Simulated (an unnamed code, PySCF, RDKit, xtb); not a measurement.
# Isomers of C4H8O2Si, a sample narrowed down

Which of a sample of isomers of C4H8O2Si is the most stable in the gas at 298.15 K, and what are its properties? The sample is small against all isomers, and the most stable one of this formula need not be in it.

Plan: many cheap relaxations first (GFN2-xTB), then density-functional screening, relaxation at r2SCAN-D4/def2-SVP, vibrations (at GFN2-xTB) and a final energy. The numbers are computed, not measured.

## (1) Drawing up candidates

Isomers were taken from a list of plausible structures; this is a sample, not all of them. That gives 4 candidates.

| label | SMILES | spin |
| --- | --- | --- |
| c056 | C[Si](C)(C=O)C=O | singlet |
| c291 | C[SiH2]C(C=O)C=O | singlet |
| c680 | C[Si@@H](C=O)CC=O | singlet |
| c786 | O=CC[SiH2]CC=O | singlet |

Candidates are built by distance geometry, with a force field where one applies, in up to four conformers (letters a to d).

## (2) Cheap relaxation of all starts

All 13 starts are relaxed the same way. One of them, c291b (taken from a list of positional isomers, embedded by distance geometry and MMFF94), in full:

start.xyz reads:

```xyz
15
c291b
C     -0.726913     1.343990    -0.317859
C      0.948568    -1.274045    -0.170780
C      0.582636    -1.673514     1.251637
C      0.157749    -2.057424    -1.167791
O     -0.296903    -2.493875     1.533272
O     -0.238645    -1.580916    -2.207901
Si     0.942195     0.586048    -0.295549
H     -1.274029     1.058871     0.555690
H     -0.690684     2.395066    -0.357160
H     -1.344189     0.963374    -1.169455
H      1.663093     0.974200    -1.552891
H      1.691489     1.141793     0.841240
H      1.991917    -1.645322    -0.243004
H      1.167637    -1.251396     2.108190
H     -0.001990    -3.102327    -0.959978
```

Run with:

```
$ xtb start.xyz --gfn 2 --opt
```

Output, shortened:

```text
* xtb version 6.7.1
[...]
          :  # basis functions                  42          :
[...]
          :  # electrons                        40          :
[...]
          :  Hamiltonian                  GFN2-xTB          :
[...]
          :  net charge                          0          :
          :  unpaired electrons                  0          :
[...]
   *** convergence criteria satisfied after 13 iterations ***
[...]
   *** GEOMETRY OPTIMIZATION CONVERGED AFTER 35 ITERATIONS ***
[...]
   *** convergence criteria satisfied after 3 iterations ***
[...]
         ::                     SUMMARY                     ::
         :::::::::::::::::::::::::::::::::::::::::::::::::::::
         :: total energy             -22.457123032267 Eh    ::
         :: gradient norm              0.000406202036 Eh/a0 ::
         :: HOMO-LUMO gap              3.402477418527 eV    ::
         ::.................................................::
         :: SCC energy               -22.708987084195 Eh    ::
         :: -> isotropic ES            0.064792957978 Eh    ::
         :: -> anisotropic ES          0.002025167541 Eh    ::
         :: -> anisotropic XC          0.003275655899 Eh    ::
         :: -> dispersion             -0.010679908005 Eh    ::
         :: repulsion energy           0.251864051928 Eh    ::
         :: add. restraining           0.000000000000 Eh    ::
         :: total charge              -0.000000000000 e     ::
         :::::::::::::::::::::::::::::::::::::::::::::::::::::
[...]
        20        2.0000           -0.3978303             -10.8255 (HOMO)
        21                         -0.2727916              -7.4230 (LUMO)
[...]
          | TOTAL ENERGY              -22.457123032267 Eh   |
          | GRADIENT NORM               0.000406202036 Eh/α |
          | HOMO-LUMO GAP               3.402477418527 eV   |
           -------------------------------------------------
[...]
```

## (3) The minima found

13 of the 13 relaxations converged; 2 ended on a minimum already found. 11 distinct structures remain:

| label | start | SMILES after | spin | energy (kcal/mol) |
| --- | --- | --- | --- | --- |
| c291b | drawn | C[SiH2]C(C=O)C=O | singlet | 0.0 |
| c291a | drawn | C[SiH2]C(C=O)C=O | singlet | 0.1 |
| c291c | drawn | C[SiH2]C(C=O)C=O | singlet | 0.5 |
| c786b | drawn | O=CC[SiH2]CC=O | singlet | 2.5 |
| c786c | drawn | O=CC[SiH2]CC=O | singlet | 3.4 |
| c786a | drawn | O=CC[SiH2]CC=O | singlet | 4.1 |
| c680c | drawn | C[Si@@H](C=O)CC=O | singlet | 19.1 |
| c680d | drawn | C[Si@@H](C=O)CC=O | singlet | 19.2 |
| c680b | drawn | C[Si@@H](C=O)CC=O | singlet | 19.8 |
| c680a | drawn | C[Si@@H](C=O)CC=O | singlet | 19.8 |
| c056a | drawn | C[Si](C)(C=O)C=O | singlet | 35.9 |

## (4) Screening with a density functional

A choice of the minima (the low ones first, few conformers of a pattern, up to a cap) and the lowest that fell apart get a single point at r2SCAN-D4/def2-SVP on the tight-binding geometry, and one at HF/STO-3G for comparison. The lowest singlets are also tried as triplets at the same geometry (label ending in t). Within 40 kcal/mol but not screened, among others: c291c, c786a, c680b, c680a. The first, c291b:

input.yaml reads:

```yaml
crystal:
  periodic: [false, false, false]
  atoms:
    - {symbol: C, position_ang: [-0.839142, 1.119959, -0.259233]}
    - {symbol: C, position_ang: [1.090516, -1.324986, -0.120697]}
    - {symbol: C, position_ang: [0.602902, -1.635107, 1.235510]}
    - {symbol: C, position_ang: [0.230149, -1.873007, -1.193689]}
    - {symbol: O, position_ang: [-0.554646, -1.667374, 1.567134]}
    - {symbol: O, position_ang: [0.601833, -2.136196, -2.306128]}
    - {symbol: Si, position_ang: [0.981842, 0.621195, -0.332176]}
    - {symbol: H, position_ang: [-1.336934, 0.640220, 0.581383]}
    - {symbol: H, position_ang: [-0.955757, 2.193888, -0.148294]}
    - {symbol: H, position_ang: [-1.363745, 0.822669, -1.164774]}
    - {symbol: H, position_ang: [1.624663, 0.896848, -1.616158]}
    - {symbol: H, position_ang: [1.768581, 1.165353, 0.780439]}
    - {symbol: H, position_ang: [2.133173, -1.602797, -0.267453]}
    - {symbol: H, position_ang: [1.408661, -1.821544, 1.972385]}
    - {symbol: H, position_ang: [-0.820165, -2.014598, -0.880590]}
basis:
  gaussian:
    orbitals: def2-SVP
hamiltonian:
  xc: r2scan
  dispersion: d4
scf:
  lower_state_search: off
output: {orbitals: {seedname: orbitals}}
```

Run with:

```
$ dft run input.yaml --threads 2 --pin off --max-ram 5220MiB --events-out events.jsonl --progress --plain --runs-dir runs
```

Output, shortened:

```text
Warning: RAYON_NUM_THREADS=2 ignored (pool sized by the plan → 2); use --threads N
Functional definition: r2SCAN
  name "r2SCAN"
[...]
1578 factors; their error is unknown
[...]
mean field -16235.59321147 eV, -596.6470456411 hartree, gradient 4.6e-6 eV, S^2 0.000000; 0 other end points of the search recorded, 0 dependent functions left out
reference -16235.59322181 eV, -596.6470460212 hartree; 31, 31 occupied and 111, 111 virtual orbitals, 1578 factors
Total energy: -16235.69164923 eV, -596.6506631623 hartree
Checks for a lower state left out: stability, starts, cluster_reference, orbital_swaps, neighbouring_geometries, increment
```

Wall time 6.6 s (2 threads of AMD EPYC (Zen 3), shared host); peak memory 0.19 GiB.

Relative energies in kcal/mol, each column from its lowest structure that stays in one piece:

| label | SMILES | spin | GFN2-xTB | HF/STO-3G | r2SCAN-D4/def2-SVP |
| --- | --- | --- | --- | --- | --- |
| c291b | C[SiH2]C(C=O)C=O | singlet | 0.0 | 13.2 | 0.0 |
| c291a | C[SiH2]C(C=O)C=O | singlet | 0.1 | 13.0 | 0.2 |
| c786b | O=CC[SiH2]CC=O | singlet | 2.5 | 12.8 | 1.6 |
| c786c | O=CC[SiH2]CC=O | singlet | 3.4 | 11.4 | 3.0 |
| c680c | C[Si@@H](C=O)CC=O | singlet | 19.1 | 5.1 | 4.7 |
| c680d | C[Si@@H](C=O)CC=O | singlet | 19.2 | 5.3 | 5.8 |
| c056a | C[Si](C)(C=O)C=O | singlet | 35.9 | 0.0 | 8.9 |
| c291bt | C[SiH2]C(C=O)C=O | triplet | – | – | 78.8 |
| c786bt | O=CC[SiH2]CC=O | triplet | – | – | 84.8 |

Measured from c291b, GFN2-xTB misplaces c056a by 27 kcal/mol against r2SCAN-D4/def2-SVP, so minima dropped on its energies alone could hide the lowest isomer.

## (5) Third filter: density-functional geometries

4 candidates are relaxed at r2SCAN-D4/def2-SVP (chosen among the lowest in one piece, one conformer a pattern). The first, c291b:

input.yaml, as its differences from that of step 4:

```diff
@@ -19,9 +19,5 @@
 basis:
-  gaussian:
-    orbitals: def2-SVP
-hamiltonian:
-  xc: r2scan
-  dispersion: d4
-scf:
-  lower_state_search: off
-output: {orbitals: {seedname: orbitals}}
+  gaussian: {orbitals: def2-SVP}
+hamiltonian: {xc: {name: r2SCAN}, dispersion: d4}
+scf: {lower_state_search: "off"}
+relax: {f_tol: 0.006}
```

Run with:

```
$ dft run input.yaml --threads 2 --pin off --max-ram 5220MiB --events-out events.jsonl --progress --plain --runs-dir runs
```

Output, shortened:

```text
Warning: RAYON_NUM_THREADS=2 ignored (pool sized by the plan → 2); use --threads N
[...]
Functional definition: r2SCAN
  name "r2SCAN"
[...]
1578 factors; their error is unknown
[...]
mean field -16235.59321061 eV, -596.6470456096 hartree, gradient 5.1e-6 eV, S^2 0.000000; 0 other end points of the search recorded, 0 dependent functions left out
[...]
reference -16235.59322095 eV, -596.6470459897 hartree; 31, 31 occupied and 111, 111 virtual orbitals, 1578 factors
[...]
Atom 11 at     1.733760     1.182755     0.840221 Å, force    -0.000365    -0.000242    -0.000326 eV/Å
Atom 12 at     2.131983    -1.562053    -0.314362 Å, force    -0.000431    -0.000246    -0.000033 eV/Å
Atom 13 at     1.440418    -1.845794     1.997918 Å, force     0.000178    -0.000174    -0.000105 eV/Å
Atom 14 at    -0.841079    -2.156414    -0.863796 Å, force     0.000774     0.000440    -0.000071 eV/Å
Dipole moment:     0.227049     0.346521     0.227667 e Å
Checks for a lower state left out: stability, starts, cluster_reference, orbital_swaps, neighbouring_geometries, increment
```

Wall time 95 s (2 threads of AMD EPYC (Zen 3), shared host); peak memory 0.2 GiB.

Energy change by step (eV): 0.0000, -0.0719, -0.0606, -0.0825, -0.0843, -0.0846, -0.0849, -0.0850, -0.0851, -0.0851, -0.0851, -0.0851, -0.0851.

After the run. Bond lengths: C2–C3 1.497 Å, C2–C4 1.510 Å, C3–O5 1.212 Å, C4–O6 1.207 Å, C1–Si7 1.868 Å, C2–Si7 1.937 Å, C1–H8 1.102 Å, C1–H9 1.101 Å, C1–H10 1.102 Å, Si7–H11 1.491 Å, Si7–H12 1.495 Å, C2–H13 1.104 Å, C3–H14 1.123 Å, C4–H15 1.121 Å. Some angles: C2–C3–O5 123.3°, C3–C2–C4 113.5°, C3–C2–Si7 106.9°, C4–C2–Si7 107.2°, C2–C4–O6 123.8°, C1–Si7–C2 109.3°, C2–C3–H14 115.5°, O5–C3–H14 121.2°, C3–C2–H13 113.2°, C4–C2–H13 110.4°.

## (6) The relaxed candidates

| label | spin | r2SCAN-D4/def2-SVP (kcal/mol) | r2SCAN-D4/def2-SVP, relaxed (kcal/mol) | time |
| --- | --- | --- | --- | --- |
| c291b | singlet | 0.0 | 0.0 | 95 s |
| c786b | singlet | 1.6 | 1.1 | 2.4 min |
| c680c | singlet | 4.7 | 4.4 | 3.4 min |
| c056a | singlet | 8.9 | 8.6 | 4 min |

c291b: Bond lengths: C2–C3 1.497 Å, C2–C4 1.510 Å, C3–O5 1.212 Å, C4–O6 1.207 Å, C1–Si7 1.868 Å, C2–Si7 1.937 Å, C1–H8 1.102 Å, C1–H9 1.101 Å, C1–H10 1.102 Å, Si7–H11 1.491 Å, Si7–H12 1.495 Å, C2–H13 1.104 Å, C3–H14 1.123 Å, C4–H15 1.121 Å. Some angles: C2–C3–O5 123.3°, C3–C2–C4 113.5°, C3–C2–Si7 106.9°, C4–C2–Si7 107.2°, C2–C4–O6 123.8°, C1–Si7–C2 109.3°, C2–C3–H14 115.5°, O5–C3–H14 121.2°, C3–C2–H13 113.2°, C4–C2–H13 110.4°.

c786b: Bond lengths: C1–C2 1.499 Å, C3–C4 1.501 Å, C1–O5 1.212 Å, C4–O6 1.212 Å, C2–Si7 1.911 Å, C3–Si7 1.897 Å, C1–H8 1.121 Å, C2–H9 1.103 Å, C2–H10 1.102 Å, Si7–H11 1.490 Å, Si7–H12 1.494 Å, C3–H13 1.104 Å, C3–H14 1.110 Å, C4–H15 1.123 Å. Some angles: C1–C2–Si7 111.6°, C2–C1–O5 123.0°, C3–C4–O6 123.3°, C4–C3–Si7 111.2°, C2–Si7–C3 108.8°, C1–C2–H9 108.2°, C1–C2–H10 112.2°, Si7–C2–H9 105.3°, Si7–C2–H10 109.5°, C2–C1–H8 116.0°.

c680c: Bond lengths: C3–C4 1.508 Å, C2–O5 1.215 Å, C4–O6 1.211 Å, C1–Si7 1.872 Å, C2–Si7 1.935 Å, C3–Si7 1.896 Å, C1–H8 1.102 Å, C1–H9 1.101 Å, C1–H10 1.102 Å, Si7–H11 1.498 Å, C2–H12 1.131 Å, C3–H13 1.105 Å, C3–H14 1.102 Å, C4–H15 1.120 Å. Some angles: C3–C4–O6 123.1°, C4–C3–Si7 110.3°, O5–C2–Si7 119.9°, C1–Si7–C2 110.6°, C1–Si7–C3 112.6°, C2–Si7–C3 102.6°, C3–C4–H15 115.9°, O6–C4–H15 121.0°, C4–C3–H13 108.4°, C4–C3–H14 111.8°.

c056a: Bond lengths: C3–O5 1.214 Å, C4–O6 1.214 Å, C1–Si7 1.870 Å, C2–Si7 1.870 Å, C3–Si7 1.937 Å, C4–Si7 1.937 Å, C1–H8 1.102 Å, C1–H9 1.102 Å, C1–H10 1.101 Å, C2–H11 1.102 Å, C2–H12 1.102 Å, C2–H13 1.101 Å, C3–H14 1.132 Å, C4–H15 1.132 Å. Some angles: O5–C3–Si7 120.9°, O6–C4–Si7 120.9°, C1–Si7–C2 118.1°, C1–Si7–C3 111.6°, C1–Si7–C4 106.3°, C2–Si7–C3 106.3°, C2–Si7–C4 111.5°, C3–Si7–C4 101.8°, O5–C3–H14 119.7°, Si7–C3–H14 119.4°.

## (7) Are they minima? Harmonic frequencies

The lowest few in one piece go on as finalists. In this search the thermal terms come from GFN2-xTB at its own nearest minimum. The first, c291b:

start.xyz reads:

```xyz
15
c291b
C     -0.825240     1.136869    -0.276575
C      1.071638    -1.314948    -0.130403
C      0.619679    -1.648543     1.257301
C      0.197488    -1.911432    -1.208161
O     -0.545927    -1.687745     1.586999
O      0.565090    -2.101983    -2.341533
Si     0.966950     0.611211    -0.308211
H     -1.332063     0.700216     0.598661
H     -0.913199     2.233353    -0.222444
H     -1.353089     0.798116    -1.182140
H      1.655523     0.950914    -1.585817
H      1.733760     1.182755     0.840221
H      2.131983    -1.562053    -0.314362
H      1.440418    -1.845794     1.997918
H     -0.841079    -2.156414    -0.863796
```

Run with:

```
$ xtb start.xyz --gfn 2 --ohess tight
```

Output, shortened:

```text
[...]
         ::                     SUMMARY                     ::
         :::::::::::::::::::::::::::::::::::::::::::::::::::::
         :: total energy             -22.457128859264 Eh    ::
         :: gradient norm              0.000158884580 Eh/a0 ::
         :: HOMO-LUMO gap              3.395787296026 eV    ::
         ::.................................................::
         :: SCC energy               -22.708961166214 Eh    ::
         :: -> isotropic ES            0.064839682387 Eh    ::
         :: -> anisotropic ES          0.001987342903 Eh    ::
         :: -> anisotropic XC          0.003272373010 Eh    ::
         :: -> dispersion             -0.010677380760 Eh    ::
         :: repulsion energy           0.251832306950 Eh    ::
         :: add. restraining           0.000000000000 Eh    ::
         :: total charge               0.000000000000 e     ::
         :::::::::::::::::::::::::::::::::::::::::::::::::::::
[...]
          | TOTAL ENERGY              -22.457128859267 Eh   |
          | TOTAL ENTHALPY            -22.339713191927 Eh   |
          | TOTAL FREE ENERGY         -22.384902314736 Eh   |
          | GRADIENT NORM               0.000158847572 Eh/α |
[...]
```

## (8) Zero-point energy and free-energy terms

As xtb prints them, at 298.15 K, with its own treatment of low modes:

| label | SMILES | spin | lowest mode (cm⁻¹) | zero-point (kcal/mol) | G − E (kcal/mol) |
| --- | --- | --- | --- | --- | --- |
| c291b | C[SiH2]C(C=O)C=O | singlet | 58 | 67.1 | 45.3 |
| c786b | O=CC[SiH2]CC=O | singlet | 45 | 67.2 | 45.5 |
| c680c | C[Si@@H](C=O)CC=O | singlet | 43 | 67.7 | 45.2 |
| c056a | C[Si](C)(C=O)C=O | singlet | 23 | 68.0 | 45.0 |

## (9) Energies at the top level

Each finalist gets a single point at CCSD(T)/def2-SVP + MP2/def2-TZVPP - MP2/def2-SVP.

c291b, CCSD(T)/def2-SVP:

input.yaml reads:

```yaml
crystal:
  periodic: [false, false, false]
  atoms:
    - symbol: C
      position_ang: [-0.825240, 1.136869, -0.276575]
    - symbol: C
      position_ang: [1.071638, -1.314948, -0.130403]
    - symbol: C
      position_ang: [0.619679, -1.648543, 1.257301]
    - symbol: C
      position_ang: [0.197488, -1.911432, -1.208161]
    - symbol: O
      position_ang: [-0.545927, -1.687745, 1.586999]
    - symbol: O
      position_ang: [0.565090, -2.101983, -2.341533]
    - symbol: Si
      position_ang: [0.966950, 0.611211, -0.308211]
    - symbol: H
      position_ang: [-1.332063, 0.700216, 0.598661]
    - symbol: H
      position_ang: [-0.913199, 2.233353, -0.222444]
    - symbol: H
      position_ang: [-1.353089, 0.798116, -1.182140]
    - symbol: H
      position_ang: [1.655523, 0.950914, -1.585817]
    - symbol: H
      position_ang: [1.733760, 1.182755, 0.840221]
    - symbol: H
      position_ang: [2.131983, -1.562053, -0.314362]
    - symbol: H
      position_ang: [1.440418, -1.845794, 1.997918]
    - symbol: H
      position_ang: [-0.841079, -2.156414, -0.863796]
basis:
  gaussian: {orbitals: def2-SVP}
correlation: {method: ccsd_t, frozen_orbitals: {C: 1, O: 1, H: 0, Si: 5}}
```

Run with:

```
$ dft run input.yaml --threads 2 --pin off --max-ram 5220MiB --events-out events.jsonl --progress --plain --runs-dir runs
```

Output, shortened:

```text
Warning: RAYON_NUM_THREADS=2 ignored (pool sized by the plan → 2); use --threads N
Functional definition: HF
  name "HF"
[...]
1424 factors; integrals over basis functions are off by at most 1.2e-3 eV
[...]
mean field -16175.90373761 eV, -594.4534979356 hartree, gradient 1.3e-6 eV, S^2 0.000000; 0 other end points of the search recorded, 0 dependent functions left out
11 core orbitals not correlated: weight in the atoms' cores, before any rotation towards them, 1.000 or more for the frozen orbitals, at most 0.000 for the correlated occupied ones
reference -16175.90373761 eV, -594.4534979356 hartree; 20, 20 occupied and 111, 111 virtual orbitals, 1424 factors
second order -27.27647728 eV of doubles, -0.00000000 eV of singles
cycle   1  -27.84024022 eV  change   -5.6e-1 eV  update   1.4e-1
[...]
cycle  12  -28.88465033 eV  change   -3.1e-5 eV  update   1.5e-5
perturbative correction -0.97236935 eV, -0.0357339145 hartree
Total energy: -16205.76075729 eV, -595.5507231711 hartree
```

Run time: 1.8 min. Hardware: 2 threads of AMD EPYC (Zen 3), shared host; peak memory 1.2 GiB.

## (10) c291b at MP2/def2-TZVPP

input.yaml reads:

```yaml
crystal:
  periodic: [false, false, false]
  atoms:
    - {symbol: C, position_ang: [-0.825240, 1.136869, -0.276575]}
    - {symbol: C, position_ang: [1.071638, -1.314948, -0.130403]}
    - {symbol: C, position_ang: [0.619679, -1.648543, 1.257301]}
    - {symbol: C, position_ang: [0.197488, -1.911432, -1.208161]}
    - {symbol: O, position_ang: [-0.545927, -1.687745, 1.586999]}
    - {symbol: O, position_ang: [0.565090, -2.101983, -2.341533]}
    - {symbol: Si, position_ang: [0.966950, 0.611211, -0.308211]}
    - {symbol: H, position_ang: [-1.332063, 0.700216, 0.598661]}
    - {symbol: H, position_ang: [-0.913199, 2.233353, -0.222444]}
    - {symbol: H, position_ang: [-1.353089, 0.798116, -1.182140]}
    - {symbol: H, position_ang: [1.655523, 0.950914, -1.585817]}
    - {symbol: H, position_ang: [1.733760, 1.182755, 0.840221]}
    - {symbol: H, position_ang: [2.131983, -1.562053, -0.314362]}
    - {symbol: H, position_ang: [1.440418, -1.845794, 1.997918]}
    - {symbol: H, position_ang: [-0.841079, -2.156414, -0.863796]}
basis:
  gaussian: {orbitals: def2-TZVPP}
correlation: {method: mp2, frozen_orbitals: {C: 1, O: 1, H: 0, Si: 5}}
```

Run with:

```
$ dft run input.yaml --threads 2 --pin off --max-ram 5220MiB --events-out events.jsonl --progress --plain --runs-dir runs
```

Output, shortened:

```text
Warning: RAYON_NUM_THREADS=2 ignored (pool sized by the plan → 2); use --threads N
Functional definition: HF
  name "HF"
[...]
2030 factors; integrals over basis functions are off by at most 1.1e-3 eV
[...]
mean field -16188.41804554 eV, -594.9133902696 hartree, gradient 1.6e-6 eV, S^2 0.000000; 0 other end points of the search recorded, 0 dependent functions left out
11 core orbitals not correlated: weight in the atoms' cores, before any rotation towards them, 1.000 or more for the frozen orbitals, at most 0.000 for the correlated occupied ones
reference -16188.41804554 eV, -594.9133902696 hartree; 20, 20 occupied and 309, 309 virtual orbitals, 2030 factors
second order -33.79436701 eV of doubles, -0.00000000 eV of singles
Total energy: -16222.21241254 eV, -596.1553103505 hartree
```

It took 37 s on 2 threads of AMD EPYC (Zen 3), shared host; peak memory 1.2 GiB.

## (11) c786b at CCSD(T)/def2-SVP

input.yaml reads:

```yaml
crystal:
  periodic: [false, false, false]
  atoms:
    - {symbol: C, position_ang: [0.517182, 2.260350, 0.054159]}
    - {symbol: C, position_ang: [1.232869, 1.284656, -0.831409]}
    - {symbol: C, position_ang: [-0.931100, -0.577608, 0.366522]}
    - {symbol: C, position_ang: [-2.126327, 0.330405, 0.341986]}
    - {symbol: O, position_ang: [0.470241, 2.145887, 1.259481]}
    - {symbol: O, position_ang: [-2.194999, 1.320432, -0.352914]}
    - {symbol: Si, position_ang: [0.185866, -0.284071, -1.138624]}
    - {symbol: H, position_ang: [-0.007869, 3.102270, -0.466839]}
    - {symbol: H, position_ang: [2.134513, 0.933952, -0.300881]}
    - {symbol: H, position_ang: [1.519477, 1.731290, -1.797023]}
    - {symbol: H, position_ang: [-0.628098, -0.165624, -2.380512]}
    - {symbol: H, position_ang: [1.123653, -1.437960, -1.285705]}
    - {symbol: H, position_ang: [-1.236344, -1.628221, 0.510754]}
    - {symbol: H, position_ang: [-0.351442, -0.301664, 1.272586]}
    - {symbol: H, position_ang: [-2.975851, 0.057016, 1.022878]}
basis:
  gaussian: {orbitals: def2-SVP}
correlation: {method: ccsd_t, frozen_orbitals: {C: 1, O: 1, H: 0, Si: 5}}
```

Run with:

```
$ dft run input.yaml --threads 2 --pin off --max-ram 5220MiB --events-out events.jsonl --progress --plain --runs-dir runs
```

Output, shortened:

```text
Warning: RAYON_NUM_THREADS=2 ignored (pool sized by the plan → 2); use --threads N
Functional definition: HF
  name "HF"
[...]
1422 factors; integrals over basis functions are off by at most 1.3e-3 eV
[...]
mean field -16175.92588140 eV, -594.4543117052 hartree, gradient 2.9e-6 eV, S^2 0.000000; 0 other end points of the search recorded, 0 dependent functions left out
11 core orbitals not correlated: weight in the atoms' cores, before any rotation towards them, 1.000 or more for the frozen orbitals, at most 0.000 for the correlated occupied ones
reference -16175.92588140 eV, -594.4543117052 hartree; 20, 20 occupied and 111, 111 virtual orbitals, 1422 factors
second order -27.22208693 eV of doubles, -0.00000000 eV of singles
cycle   1  -27.82455120 eV  change   -6.0e-1 eV  update   1.4e-1
[...]
cycle  10  -28.86793625 eV  change   -8.3e-6 eV  update   1.9e-5
perturbative correction -0.96402085 eV, -0.0354271126 hartree
Total energy: -16205.75783849 eV, -595.5506159074 hartree
```

Run time: 96 s. Hardware: 2 threads of AMD EPYC (Zen 3), shared host; peak memory 1.2 GiB.

(Continued in part 2 of 2.)
